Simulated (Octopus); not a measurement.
# ZrHSF3 (SMILES [F][Zr]([F])([F])[SH]), step by step, part 2 of 4

Octopus 16.4.

### 3 The distorted shape: energy and forces at PW92 LDA (scalar, in the pseudopotentials, pseudodojo_lda potentials, box margin 4.5 angstrom, extra states 0, grid spacing 0.195 angstrom, mix field default) (run 2)

The run is started by

```sh
$ OMP_NUM_THREADS=1 octopus > gs.log
```

The program printed:

```text
Version                : 16.4
************************** Calculation Mode **************************
Input: [CalculationMode = gs]
Input: [SpinComponents = unpolarized]
******************************* Space ********************************
Octopus will run in 3 dimension(s).
Octopus will treat the system as periodic in 0 dimension(s).
Input: [AllElectronType = no]
Input: [PseudopotentialSet = pseudodojo_lda]
Reading Coordinates from Coordinates block
****************************** Species *******************************
  Species 'F'
    type             : pseudopotential
    file format      : UPF2
    valence charge   : 7.0
    atomic number    :   9
    form on file     : kleinman-bylander
    lmax             : 2
    llocal           : -1
    projectors per l : 2
    total projectors : 6
    application form : kleinman-bylander
    orbitals         :  4
    bound orbitals   :  4
  Species 'Zr'
    type             : pseudopotential
    file format      : UPF2
    valence charge   : 12.0
    atomic number    :  40
    form on file     : kleinman-bylander
    lmax             : 2
    llocal           : -1
    projectors per l : 2
    total projectors : 6
    application form : kleinman-bylander
    orbitals         : 10
    bound orbitals   : 10
  Species 'S'
    type             : pseudopotential
    file format      : UPF2
    valence charge   : 6.0
    atomic number    :  16
    form on file     : kleinman-bylander
    lmax             : 2
    llocal           : -1
    projectors per l : 2
    total projectors : 6
    application form : kleinman-bylander
    orbitals         :  4
    bound orbitals   :  4
  Species 'H'
    type             : pseudopotential
    file format      : UPF2
    valence charge   : 1.0
    atomic number    :   1
    form on file     : kleinman-bylander
    lmax             : 1
    llocal           : -1
    projectors per l : 2
    total projectors : 4
    application form : kleinman-bylander
    orbitals         :  1
    bound orbitals   :  1
***************************** Symmetries *****************************
Symmetry elements :
Symmetry group    : C1
Input: [CurvMethod = curv_affine]
Input: [DerivativesStencil = stencil_star]
Input: [SmearingFunction = semiconducting]
Input: [SymmetrizeDensity = no]
******************************* States *******************************
Total electronic charge  =       40.000
Number of states         =       20
States block-size        =        4
************************** Parallelization ***************************
Info: Octopus will run in *serial*
******************************** Grid ********************************
Simulation Box:
  Type = minimum
  Radius  [A] =   4.500
Main mesh:
  Spacing [A] = ( 0.195, 0.195, 0.195)    volume/point [A^3] =      0.00741
  # inner mesh =     123294
  # total mesh =     170822
  Grid Cutoff [eV] =   988.902370    Grid Cutoff [Ry] =    72.682990
Input: [StatesPack = yes]
** Warning:
**   Unknown XC functional for species 'F'
Input: [StatesOrthogonalization = cholesky_serial]
Info: the XCFunctional has been selected to match the pseudopotentials
      used in the calculation.
**************************** Theory Level ****************************
Input: [TheoryLevel = kohn_sham]
Exchange-correlation:
  Exchange
    Slater exchange (LDA)
  Correlation
    Perdew & Wang (LDA)
****************************** Hartree *******************************
Input: [DressedOrbitals = no]
The chosen Poisson solver is 'interpolating scaling functions'
Input: [FilterPotentials = filter_TS]
Info: Pseudopotential for F
  Radii for localized parts:
    local part     =  1.1 A
    non-local part =  1.3 A
    orbitals       =  3.5 A
Info: Pseudopotential for Zr
  Radii for localized parts:
    local part     =  1.2 A
    non-local part =  1.3 A
    orbitals       =  6.2 A
Info: Pseudopotential for S
  Radii for localized parts:
    local part     =  1.1 A
    non-local part =  1.3 A
    orbitals       =  4.6 A
Info: Pseudopotential for H
  Radii for localized parts:
    local part     =  1.1 A
    non-local part =  0.8 A
    orbitals       =  4.6 A
Input: [RelativisticCorrection = non_relativistic]
Input: [DFTULevel = dft_u_none]
Input: [MagneticConstrain = 0]
****************** Approximate memory requirements *******************
Mesh
  global  :       1.3 MiB
  local   :       5.2 MiB
  total   :       6.5 MiB
States
  real    :      26.1 MiB (par_kpoints + par_states + par_domains)
  complex :      52.1 MiB (par_kpoints + par_states + par_domains)
Info: Generating external potential
      done.
Input: [InteractionTiming = timing_exact]
Info: Octopus initialization completed.
Info: Starting calculation mode.
Info: Allocating ground state wave-functions
      Block       1 contains       4 states:       1 -       4
      Block       2 contains       4 states:       5 -       8
      Block       3 contains       4 states:       9 -      12
      Block       4 contains       4 states:      13 -      16
      Block       5 contains       4 states:      17 -      20
Info: Ground-state allocation done.
Info: Could not find 'restart/gs' directory for restart.
Info: No restart information will be read.
** Warning:
**   Unable to read wavefunctions.
**   Starting from scratch!
**************************** Eigensolver *****************************
Input: [Eigensolver = cg]
Input: [Preconditioner = pre_filter]
Input: [PreconditionerFilterFactor = 0.5000]
Input: [SubspaceDiagonalization = standard]
Input: [MixField = potential] (what to mix during SCF cycles)
Input: [MixingScheme = broyden]
Info: Mixing uses    4 steps and restarts after   20 steps.
Input: [LCAOStart = lcao_states]
Input: [LCAOScaleFactor = 1.000]
Input: [LCAOMaximumOrbitalRadius = 10.58 A]
Info: Double-precision storage for     7 extra orbitals will be allocated.
Info: Unnormalized total charge =     39.998249
Info: Renormalized total charge =     40.000000
Info: Setting up Hamiltonian.
Info: Performing initial LCAO calculation with     27 orbitals.
Info: Getting Hamiltonian matrix elements.
Eigenvalues [eV]
 #st  Spin   Eigenvalue      Occupation
   1   --   -54.974194       2.000000
   2   --   -35.069101       2.000000
   3   --   -34.265822       2.000000
   4   --   -33.057552       2.000000
   5   --   -31.046441       2.000000
   6   --   -30.387433       2.000000
   7   --   -30.320722       2.000000
   8   --   -19.844093       2.000000
   9   --   -14.471400       2.000000
  10   --   -14.364718       2.000000
  11   --   -13.980967       2.000000
  12   --   -13.939314       2.000000
  13   --   -13.842715       2.000000
  14   --   -13.663585       2.000000
  15   --   -12.842749       2.000000
  16   --   -12.382553       2.000000
  17   --   -12.352790       2.000000
  18   --   -11.404449       2.000000
  19   --    -9.276431       2.000000
  20   --    -8.518287       2.000000
Info: Ground-state restart information will be written to 'restart/gs'.
Info: SCF using real wavefunctions.
Info: Starting SCF iteration.
*********************** SCF CYCLE ITER #    1 ************************
 etot  = -3.85284856E+03 abs_ev   =  5.37E+00 rel_ev   =  6.35E-03
 ediff =        1.42E+02 abs_dens =  5.25E+00 rel_dens =  1.31E-01
Converged eigenvectors: 0
#  State  Eigenvalue [eV]  Occupation    Error
      1      -54.982519    2.000000   ( 7.1E-03)
      2      -35.114665    2.000000   ( 1.4E-02)
      3      -34.303667    2.000000   ( 1.2E-02)
      4      -33.072618    2.000000   ( 1.0E-02)
      5      -31.073000    2.000000   ( 1.1E-02)
      6      -30.397294    2.000000   ( 7.6E-03)
      7      -30.335979    2.000000   ( 1.0E-02)
      8      -20.165568    2.000000   ( 5.3E-02)
  [output of 3 eigenvalues skipped: maximum error = 3.9E-02]
     12      -14.075986    2.000000   ( 3.0E-02)
     13      -13.965021    2.000000   ( 2.8E-02)
     14      -13.805204    2.000000   ( 3.4E-02)
     15      -12.958949    2.000000   ( 2.6E-02)
     16      -12.476204    2.000000   ( 3.5E-02)
     17      -12.420691    2.000000   ( 2.6E-02)
     18      -12.040542    2.000000   ( 5.7E-02)
     19       -9.470595    2.000000   ( 3.0E-02)
     20       -8.662813    2.000000   ( 2.4E-02)
                                                                     ^
*********************** SCF CYCLE ITER #    2 ************************
 etot  = -3.76848776E+03 abs_ev   =  4.26E+01 rel_ev   =  5.30E-02
 ediff =        3.10E+00 abs_dens =  2.76E+00 rel_dens =  6.90E-02
Converged eigenvectors: 0
#  State  Eigenvalue [eV]  Occupation    Error
      1      -57.351331    2.000000   ( 7.2E-03)
      2      -36.181507    2.000000   ( 6.7E-02)
      3      -35.698769    2.000000   ( 7.6E-02)
      4      -35.243326    2.000000   ( 3.0E-02)
      5      -29.586763    2.000000   ( 3.1E-02)
      6      -29.144925    2.000000   ( 5.0E-02)
      7      -27.001262    2.000000   ( 9.5E-02)
      8      -19.527597    2.000000   ( 8.9E-03)
  [output of 3 eigenvalues skipped: maximum error = 2.7E-02]
     12      -12.210696    2.000000   ( 2.8E-02)
     13      -12.047582    2.000000   ( 2.7E-02)
     14      -11.745238    2.000000   ( 2.2E-02)
     15      -11.592190    2.000000   ( 3.9E-02)
     16      -10.024996    2.000000   ( 4.2E-02)
     17       -9.304375    2.000000   ( 7.3E-02)
     18       -9.256976    2.000000   ( 4.6E-02)
     19       -9.174557    2.000000   ( 6.2E-02)
     20       -8.219352    2.000000   ( 1.4E-02)
                                                                     ^
[eigenvalue tables of the cycles between left out]
*********************** SCF CYCLE ITER #    3 ************************
 etot  = -3.73612156E+03 abs_ev   =  1.74E+01 rel_ev   =  2.21E-02
 ediff =        1.19E+00 abs_dens =  7.69E-01 rel_dens =  1.92E-02
*********************** SCF CYCLE ITER #    4 ************************
 etot  = -3.72731775E+03 abs_ev   =  7.95E+00 rel_ev   =  1.02E-02
 ediff =        3.24E-01 abs_dens =  8.28E-01 rel_dens =  2.07E-02
*********************** SCF CYCLE ITER #    5 ************************
 etot  = -3.70652435E+03 abs_ev   =  1.06E+01 rel_ev   =  1.38E-02
 ediff =        7.64E-01 abs_dens =  4.22E-01 rel_dens =  1.05E-02
*********************** SCF CYCLE ITER #    6 ************************
 etot  = -3.70920436E+03 abs_ev   =  1.24E+00 rel_ev   =  1.62E-03
 ediff =        9.85E-02 abs_dens =  1.62E-01 rel_dens =  4.05E-03
*********************** SCF CYCLE ITER #    7 ************************
 etot  = -3.71182208E+03 abs_ev   =  1.88E-01 rel_ev   =  2.45E-04
 ediff =        9.62E-02 abs_dens =  8.81E-02 rel_dens =  2.20E-03
*********************** SCF CYCLE ITER #    8 ************************
 etot  = -3.71151418E+03 abs_ev   =  2.29E-01 rel_ev   =  2.98E-04
 ediff =        1.13E-02 abs_dens =  1.58E-02 rel_dens =  3.95E-04
*********************** SCF CYCLE ITER #    9 ************************
 etot  = -3.71085550E+03 abs_ev   =  1.95E-01 rel_ev   =  2.54E-04
 ediff =        2.42E-02 abs_dens =  1.75E-02 rel_dens =  4.37E-04
*********************** SCF CYCLE ITER #   10 ************************
 etot  = -3.71101663E+03 abs_ev   =  5.44E-02 rel_ev   =  7.09E-05
 ediff =        5.92E-03 abs_dens =  5.81E-03 rel_dens =  1.45E-04
*********************** SCF CYCLE ITER #   11 ************************
 etot  = -3.71131995E+03 abs_ev   =  1.35E-01 rel_ev   =  1.76E-04
 ediff =        1.11E-02 abs_dens =  3.69E-03 rel_dens =  9.22E-05
*********************** SCF CYCLE ITER #   12 ************************
 etot  = -3.71118603E+03 abs_ev   =  3.92E-02 rel_ev   =  5.10E-05
 ediff =        4.92E-03 abs_dens =  2.32E-03 rel_dens =  5.80E-05
*********************** SCF CYCLE ITER #   13 ************************
 etot  = -3.71122008E+03 abs_ev   =  3.05E-02 rel_ev   =  3.97E-05
 ediff =        1.25E-03 abs_dens =  8.42E-04 rel_dens =  2.10E-05
*********************** SCF CYCLE ITER #   14 ************************
 etot  = -3.71123677E+03 abs_ev   =  1.06E-02 rel_ev   =  1.38E-05
 ediff =        6.13E-04 abs_dens =  2.06E-04 rel_dens =  5.15E-06
*********************** SCF CYCLE ITER #   15 ************************
 etot  = -3.71124730E+03 abs_ev   =  4.25E-03 rel_ev   =  5.54E-06
 ediff =        3.87E-04 abs_dens =  1.55E-04 rel_dens =  3.88E-06
*********************** SCF CYCLE ITER #   16 ************************
 etot  = -3.71124705E+03 abs_ev   =  6.31E-04 rel_ev   =  8.21E-07
 ediff =        9.09E-06 abs_dens =  3.00E-05 rel_dens =  7.49E-07
Converged eigenvectors: 0
#  State  Eigenvalue [eV]  Occupation    Error
      1      -56.147121    2.000000   ( 1.2E-06)
      2      -35.075155    2.000000   ( 8.4E-07)
      3      -34.555418    2.000000   ( 1.4E-06)
      4      -34.092467    2.000000   ( 6.3E-07)
      5      -28.770515    2.000000   ( 2.8E-07)
      6      -28.305978    2.000000   ( 1.3E-06)
      7      -26.003395    2.000000   ( 1.8E-06)
      8      -18.762221    2.000000   ( 1.2E-06)
  [output of 3 eigenvalues skipped: maximum error = 5.5E-07]
     12      -11.469539    2.000000   ( 2.3E-07)
     13      -11.311355    2.000000   ( 4.1E-07)
     14      -11.021213    2.000000   ( 6.5E-07)
     15      -10.930211    2.000000   ( 2.5E-07)
     16       -9.083525    2.000000   ( 4.8E-07)
     17       -8.589963    2.000000   ( 3.4E-07)
     18       -8.261394    2.000000   ( 5.5E-07)
     19       -8.245233    2.000000   ( 5.5E-07)
     20       -7.621104    2.000000   ( 8.7E-07)
                                                                     ^
*********************** SCF CYCLE ITER #   17 ************************
 etot  = -3.71124533E+03 abs_ev   =  1.06E-03 rel_ev   =  1.38E-06
 ediff =        6.32E-05 abs_dens =  3.59E-05 rel_dens =  8.97E-07
Converged eigenvectors: 0
#  State  Eigenvalue [eV]  Occupation    Error
      1      -56.147078    2.000000   ( 1.1E-06)
      2      -35.075115    2.000000   ( 4.7E-07)
      3      -34.555376    2.000000   ( 9.1E-07)
      4      -34.092423    2.000000   ( 6.1E-07)
      5      -28.770478    2.000000   ( 3.5E-07)
      6      -28.305945    2.000000   ( 9.3E-07)
      7      -26.003359    2.000000   ( 1.6E-06)
      8      -18.762240    2.000000   ( 1.1E-06)
  [output of 3 eigenvalues skipped: maximum error = 7.0E-07]
     12      -11.469506    2.000000   ( 2.8E-07)
     13      -11.311327    2.000000   ( 4.5E-07)
     14      -11.021186    2.000000   ( 8.9E-07)
     15      -10.930210    2.000000   ( 4.6E-07)
     16       -9.083491    2.000000   ( 6.8E-07)
     17       -8.589965    2.000000   ( 8.9E-07)
     18       -8.261357    2.000000   ( 1.3E-06)
     19       -8.245192    2.000000   ( 8.0E-07)
     20       -7.621126    2.000000   ( 8.9E-07)
                                                                     ^
Info: SCF converged in   17 iterations
** Warning:
**   Some of the states are not fully converged!
Info: Number of matrix-vector products:       4912
Octopus emitted 3 warnings.
```

It took 25 s on 1 thread of AMD EPYC 9R45 (Zen 5), shared host; peak memory 0.15 GiB.

Run 3 isn't shown in full; the table further down has it.

(Continued in part 3 of 4.)
